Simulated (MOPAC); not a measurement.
# C2H7ClOSi2 (SMILES C=C([SiH3])O[SiH2]Cl) at 6 levels

Aim: a comparison of 6 runs (AM1, MNDO, PM3, PM6, PM6-D3H4, PM7) of C2H7ClOSi2. 

The calculation is run with MOPAC 23.2.5.

7 further runs of the same task are left out: 3 that didn't finish, 4 set aside as unsound or not needed.

### 1 The molecule

The species is C2H7ClOSi2 (13 atoms), meant as a singlet with charge 0. SMILES: `C=C([SiH3])O[SiH2]Cl`. Geometry: a rough force-field guess. This is one conformer, not always the lowest.

Bond lengths: C1–C2 1.358 Å, C2–Si3 1.853 Å, C2–O4 1.353 Å, O4–Si5 1.643 Å, Si5–Cl6 2.071 Å, C1–H7 1.114 Å, C1–H8 1.036 Å, Si3–H9 1.518 Å, Si3–H10 1.509 Å, Si3–H11 1.494 Å, Si5–H12 1.481 Å, Si5–H13 1.540 Å. Some angles: C1–C2–Si3 119.2°, C1–C2–O4 123.2°, Si3–C2–O4 117.4°, C2–O4–Si5 125.3°, O4–Si5–Cl6 105.9°, C2–C1–H7 115.9°, C2–C1–H8 125.8°, C2–Si3–H9 112.6°, C2–Si3–H10 110.3°, C2–Si3–H11 111.1°.

### 2 Energy and forces at AM1 (run 1)

The input, calc.mop:

```
AM1 DISP GRADIENTS BONDS 1SCF AUX(PRECISION=6) THREADS=1
gradient of C2H7ClOSi2

C -0.236500 1 -1.514700 1 -1.232000 1
C -0.221300 1 -0.666700 1 -0.171200 1
Si 0.984200 1 -0.960100 1 1.205400 1
O -1.105700 1 0.346200 1 -0.018500 1
Si -0.819200 1 1.920800 1 -0.387800 1
Cl -0.382300 1 2.856000 1 1.407700 1
H -1.020900 1 -1.320400 1 -1.999300 1
H 0.436700 1 -2.284000 1 -1.402700 1
H 0.330600 1 -0.911500 1 2.575000 1
H 2.061100 1 0.096600 1 1.193700 1
H 1.658800 1 -2.284600 1 1.056300 1
H 0.385500 1 2.050000 1 -1.239900 1
H -2.050500 1 2.637600 1 -0.971900 1
```

Launch:

```
mopac calc.mop
```

calc.out:

```text
MOPAC v23.2.5
AM1 CALCULATION RESULTS
[...]
           Empirical Formula: C2 H7 O Si2 Cl  =    13 atoms
      MOLECULAR POINT GROUP   :   C1
[...]
     SCF FIELD WAS ACHIEVED
[...]
                              SUM =        -63.61405 KCAL/MOL = FINAL HEAT OF FORMATION
          TOTAL ENERGY            =      -1214.34338 EV
          ELECTRONIC ENERGY       =      -4002.50479 EV
          CORE-CORE REPULSION     =       2788.16141 EV
          COSMO AREA              =        169.95 SQUARE ANGSTROMS
          COSMO VOLUME            =        176.37 CUBIC ANGSTROMS
          GRADIENT NORM           =        201.83936          =       55.98017 PER ATOM
          IONIZATION POTENTIAL    =          9.940852 EV
          HOMO LUMO ENERGIES (EV) =         -9.941 -0.263
          NO. OF FILLED LEVELS    =         18
          MOLECULAR WEIGHT        =        138.7007         POINT GROUP:  C1
[...]
 DIPOLE           X         Y         Z       TOTAL
 POINT-CHG.     1.001    -0.827    -1.671     2.117
 HYBRID        -0.461    -0.279    -0.556     0.775
 SUM            0.540    -1.106    -2.227     2.545
[...]
 * JOB ENDED NORMALLY *
[...]
```

Run time: 0.04 s. Hardware: 1 thread of Arm Neoverse N1, shared host.

### 3 Energy and gradient at MNDO (run 2)

The input, c2h7closi2.mop:

```
MNDO 1SCF BONDS DISP GRADIENTS AUX(PRECISION=6) THREADS=1
C2H7ClOSi2

C -0.236500 1 -1.514700 1 -1.232000 1
C -0.221300 1 -0.666700 1 -0.171200 1
Si 0.984200 1 -0.960100 1 1.205400 1
O -1.105700 1 0.346200 1 -0.018500 1
Si -0.819200 1 1.920800 1 -0.387800 1
Cl -0.382300 1 2.856000 1 1.407700 1
H -1.020900 1 -1.320400 1 -1.999300 1
H 0.436700 1 -2.284000 1 -1.402700 1
H 0.330600 1 -0.911500 1 2.575000 1
H 2.061100 1 0.096600 1 1.193700 1
H 1.658800 1 -2.284600 1 1.056300 1
H 0.385500 1 2.050000 1 -1.239900 1
H -2.050500 1 2.637600 1 -0.971900 1
```

Launch:

```
mopac c2h7closi2.mop
```

c2h7closi2.out:

```text
MOPAC v23.2.5
MNDO CALCULATION RESULTS
[...]
           Empirical Formula: C2 H7 O Si2 Cl  =    13 atoms
      MOLECULAR POINT GROUP   :   C1
[...]
     SCF FIELD WAS ACHIEVED
[...]
                              SUM =        -81.35341 KCAL/MOL = FINAL HEAT OF FORMATION
          TOTAL ENERGY            =      -1208.41478 EV
          ELECTRONIC ENERGY       =      -3997.73827 EV
          CORE-CORE REPULSION     =       2789.32349 EV
          COSMO AREA              =        169.95 SQUARE ANGSTROMS
          COSMO VOLUME            =        176.37 CUBIC ANGSTROMS
          GRADIENT NORM           =        183.48383          =       50.88926 PER ATOM
          IONIZATION POTENTIAL    =          9.922154 EV
          HOMO LUMO ENERGIES (EV) =         -9.922  0.365
          NO. OF FILLED LEVELS    =         18
          MOLECULAR WEIGHT        =        138.7007         POINT GROUP:  C1
[...]
 DIPOLE           X         Y         Z       TOTAL
 POINT-CHG.     0.482    -1.282    -2.708     3.035
 HYBRID        -0.374    -0.330    -0.529     0.727
 SUM            0.108    -1.612    -3.238     3.618
[...]
 * JOB ENDED NORMALLY *
[...]
```

Wall time 0.04 s (1 thread of Arm Neoverse N1, shared host).

Run 3 isn't shown in full; the table further down has it.

### 4 Energy and gradient at PM6 (run 4)

The input, calc.mop:

```
PM6 1SCF BONDS GRADIENTS DISP AUX(PRECISION=6) THREADS=1
C2H7ClOSi2, PM6

C     -0.236500 1    -1.514700 1    -1.232000 1
C     -0.221300 1    -0.666700 1    -0.171200 1
Si     0.984200 1    -0.960100 1     1.205400 1
O     -1.105700 1     0.346200 1    -0.018500 1
Si    -0.819200 1     1.920800 1    -0.387800 1
Cl    -0.382300 1     2.856000 1     1.407700 1
H     -1.020900 1    -1.320400 1    -1.999300 1
H      0.436700 1    -2.284000 1    -1.402700 1
H      0.330600 1    -0.911500 1     2.575000 1
H      2.061100 1     0.096600 1     1.193700 1
H      1.658800 1    -2.284600 1     1.056300 1
H      0.385500 1     2.050000 1    -1.239900 1
H     -2.050500 1     2.637600 1    -0.971900 1
```

Launch:

```
mopac calc.mop
```

calc.out:

```text
MOPAC v23.2.5
PM6 CALCULATION RESULTS
[...]
           Empirical Formula: C2 H7 O Si2 Cl  =    13 atoms
      MOLECULAR POINT GROUP   :   C1
[...]
     SCF FIELD WAS ACHIEVED
[...]
                              SUM =        -74.42032 KCAL/MOL = FINAL HEAT OF FORMATION
          TOTAL ENERGY            =      -1033.12896 EV
          ELECTRONIC ENERGY       =      -3663.89295 EV
          CORE-CORE REPULSION     =       2630.76398 EV
          COSMO AREA              =        169.95 SQUARE ANGSTROMS
          COSMO VOLUME            =        176.37 CUBIC ANGSTROMS
          GRADIENT NORM           =        132.21786          =       36.67064 PER ATOM
          IONIZATION POTENTIAL    =         10.200864 EV
          HOMO LUMO ENERGIES (EV) =        -10.201 -0.278
          NO. OF FILLED LEVELS    =         18
          MOLECULAR WEIGHT        =        138.7007         POINT GROUP:  C1
[...]
 DIPOLE           X         Y         Z       TOTAL
 POINT-CHG.     2.046    -1.103    -1.465     2.748
 HYBRID        -1.314    -0.294    -0.271     1.374
 SUM            0.732    -1.397    -1.736     2.346
[...]
 * JOB ENDED NORMALLY *
[...]
```

Run time: 0.06 s. Hardware: 1 thread of Arm Neoverse N1, shared host.

Run 5 isn't shown in full; the table further down has it.

### 5 Energy and gradient at PM7 (run 6)

The input, job.mop:

```
PM7 1SCF DISP GRADIENTS BONDS AUX(PRECISION=9) THREADS=1
C2H7ClOSi2, PM7

C -0.236500 1 -1.514700 1 -1.232000 1
C -0.221300 1 -0.666700 1 -0.171200 1
Si 0.984200 1 -0.960100 1 1.205400 1
O -1.105700 1 0.346200 1 -0.018500 1
Si -0.819200 1 1.920800 1 -0.387800 1
Cl -0.382300 1 2.856000 1 1.407700 1
H -1.020900 1 -1.320400 1 -1.999300 1
H 0.436700 1 -2.284000 1 -1.402700 1
H 0.330600 1 -0.911500 1 2.575000 1
H 2.061100 1 0.096600 1 1.193700 1
H 1.658800 1 -2.284600 1 1.056300 1
H 0.385500 1 2.050000 1 -1.239900 1
H -2.050500 1 2.637600 1 -0.971900 1
```

Launch:

```
mopac job.mop
```

job.out:

```text
MOPAC v23.2.5
PM7 CALCULATION RESULTS
[...]
           Empirical Formula: C2 H7 O Si2 Cl  =    13 atoms
      MOLECULAR POINT GROUP   :   C1
[...]
     SCF FIELD WAS ACHIEVED
[...]
                              SUM =        -78.77350 KCAL/MOL = FINAL HEAT OF FORMATION
          TOTAL ENERGY            =      -1106.27793 EV
          ELECTRONIC ENERGY       =      -3882.05828 EV
          CORE-CORE REPULSION     =       2775.78035 EV
          COSMO AREA              =        169.95 SQUARE ANGSTROMS
          COSMO VOLUME            =        176.37 CUBIC ANGSTROMS
          GRADIENT NORM           =        114.38346          =       31.72426 PER ATOM
          IONIZATION POTENTIAL    =         10.087819 EV
          HOMO LUMO ENERGIES (EV) =        -10.088 -0.648
          NO. OF FILLED LEVELS    =         18
          MOLECULAR WEIGHT        =        138.7007         POINT GROUP:  C1
[...]
 DIPOLE           X         Y         Z       TOTAL
 POINT-CHG.     1.843    -0.062    -2.341     2.980
 HYBRID        -1.228    -0.477     0.046     1.318
 SUM            0.614    -0.539    -2.295     2.436
[...]
 * JOB ENDED NORMALLY *
[...]
```

Wall time 0.06 s (1 thread of Arm Neoverse N1, shared host).

### 6 Overview of the runs

```csv
run,level,heat of formation (kcal/mol),dipole moment (D),HOMO energy (eV),LUMO energy (eV),wall time
1,AM1,-63.61,2.54,-9.94,-0.26,0.04 s
2,MNDO,-81.35,3.62,-9.92,0.36,0.04 s
3,PM3,-71.29,2.51,-9.18,-0.07,0.04 s
4,PM6,-74.42,2.35,-10.20,-0.28,0.06 s
5,PM6-D3H4,-74.25,2.35,-10.20,-0.28,0.06 s
6,PM7,-78.77,2.44,-10.09,-0.65,0.06 s
```

### 7 What came out

| quantity | value |
| --- | --- |
| run 6: total energy | -40.65496 Eh |
| run 6: dipole moment | 2.44 D |
| run 6: HOMO energy | -10.09 eV |
| run 6: LUMO energy | -0.65 eV |
| run 6: HOMO–LUMO gap | 9.44 eV |
| run 6: dispersion energy | -3.42 kJ/mol |
| run 6: heat of formation at this unrelaxed shape | -78.8 kcal/mol |
| run 6: largest force on an atom | 3.027 eV/Å |

What this shows: The dipole moment (its size) runs from 2.35 D (PM6) to 3.62 D (MNDO). The HOMO–LUMO gap runs from 9.11 eV (PM3) to 10.29 eV (MNDO). Force-field and semi-empirical energies have zeros of their own, so their totals don't compare. All runs together took 0.3 s, the longest 0.06 s.
